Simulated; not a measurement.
# C3H8OSi: geometry optimisation

Program: an electronic-structure code. Level of theory: RKS B3LYP-D4/def2-SVP. These are calculated values, not measurements.

## Step 1: The starting structure

13 atoms, charge 0, spin multiplicity 1.

Atoms are counted from 1 here; the program's logs count them from 0.

Bond lengths: Si1–C2 1.912 Å, Si1–H6 1.502 Å, Si1–H7 1.505 Å, Si1–H8 1.509 Å, C2–C3 1.550 Å, C2–O5 1.460 Å, C2–H9 1.116 Å, C3–C4 1.541 Å, C3–H10 1.108 Å, C3–H11 1.107 Å, C4–O5 1.445 Å, C4–H12 1.114 Å, C4–H13 1.114 Å. Angles: C2–Si1–H6 110.1°, C2–Si1–H7 108.5°, C2–Si1–H8 110.7°, H6–Si1–H7 109.6°, H6–Si1–H8 109.1°, H7–Si1–H8 108.8°, Si1–C2–C3 117.7°, Si1–C2–O5 110.0°, Si1–C2–H9 110.8°, C3–C2–O5 91.6°, C3–C2–H9 113.9°, O5–C2–H9 111.2°, C2–C3–C4 84.5°, C2–C3–H10 116.4°, C2–C3–H11 114.8°, C4–C3–H10 115.6°, C4–C3–H11 115.4°, H10–C3–H11 108.7° and more.

Geometry (Å):

```mol
C3H8OSi
  3D, bonds by distance, orders not assigned

 13 13  0  0  0  0  0  0  0  0999 V2000
   -1.7588    0.3388   -0.6491 Si  0  0
   -0.3792   -0.1283    0.5900 C   0  0
    0.8568   -0.8850    0.0399 C   0  0
    1.6130    0.4175    0.3658 C   0  0
    0.4289    1.0467    0.9052 O   0  0
   -2.6529    1.3903   -0.0555 H   0  0
   -1.1154    0.8723   -1.9009 H   0  0
   -2.5868   -0.8712   -1.0048 H   0  0
   -0.8119   -0.5806    1.5138 H   0  0
    0.8257   -1.1656   -1.0319 H   0  0
    1.1606   -1.7704    0.6304 H   0  0
    2.4229    0.3328    1.1264 H   0  0
    2.0174    0.9681   -0.5146 H   0  0
  1  2  8  0
  1  6  8  0
  1  7  8  0
  1  8  8  0
  2  3  8  0
  2  5  8  0
  2  9  8  0
  3  4  8  0
  3 10  8  0
  3 11  8  0
  4  5  8  0
  4 12  8  0
  4 13  8  0
M  END
```

## Step 2: Relaxation

Input file input.yaml:

```yaml
crystal:
  periodic: [false, false, false]
  atoms:
    - { symbol: Si, position_ang: [-1.758834, 0.338819, -0.649073] }
    - { symbol: C, position_ang: [-0.379199, -0.128259, 0.589994] }
    - { symbol: C, position_ang: [0.856847, -0.885039, 0.039933] }
    - { symbol: C, position_ang: [1.612989, 0.417494, 0.365765] }
    - { symbol: O, position_ang: [0.428949, 1.04666, 0.905211] }
    - { symbol: H, position_ang: [-2.652906, 1.390265, -0.055514] }
    - { symbol: H, position_ang: [-1.115373, 0.872338, -1.900877] }
    - { symbol: H, position_ang: [-2.586789, -0.871241, -1.004809] }
    - { symbol: H, position_ang: [-0.81193, -0.580593, 1.513835] }
    - { symbol: H, position_ang: [0.825733, -1.165584, -1.031905] }
    - { symbol: H, position_ang: [1.160621, -1.770419, 0.630393] }
    - { symbol: H, position_ang: [2.422852, 0.332788, 1.126434] }
    - { symbol: H, position_ang: [2.017439, 0.96807, -0.514585] }
basis:
  gaussian: { orbitals: def2-SVP }
hamiltonian:
  xc: { name: B3LYP }
  dispersion: d4
output:
  forces: true
relax:
  f_tol: 0.003
  max_steps: 120
```

The run is started by

```
$ dft run input.yaml --threads 1 --pin off --max-ram 2560MiB --backend cpu --events-out ev --progress --plain --runs-dir out
```

**Question.** How long does this run take on 1 thread of Arm Neoverse V2, shared host, and how much memory does it need?

About 58 s, with a peak of 0.26 GiB.
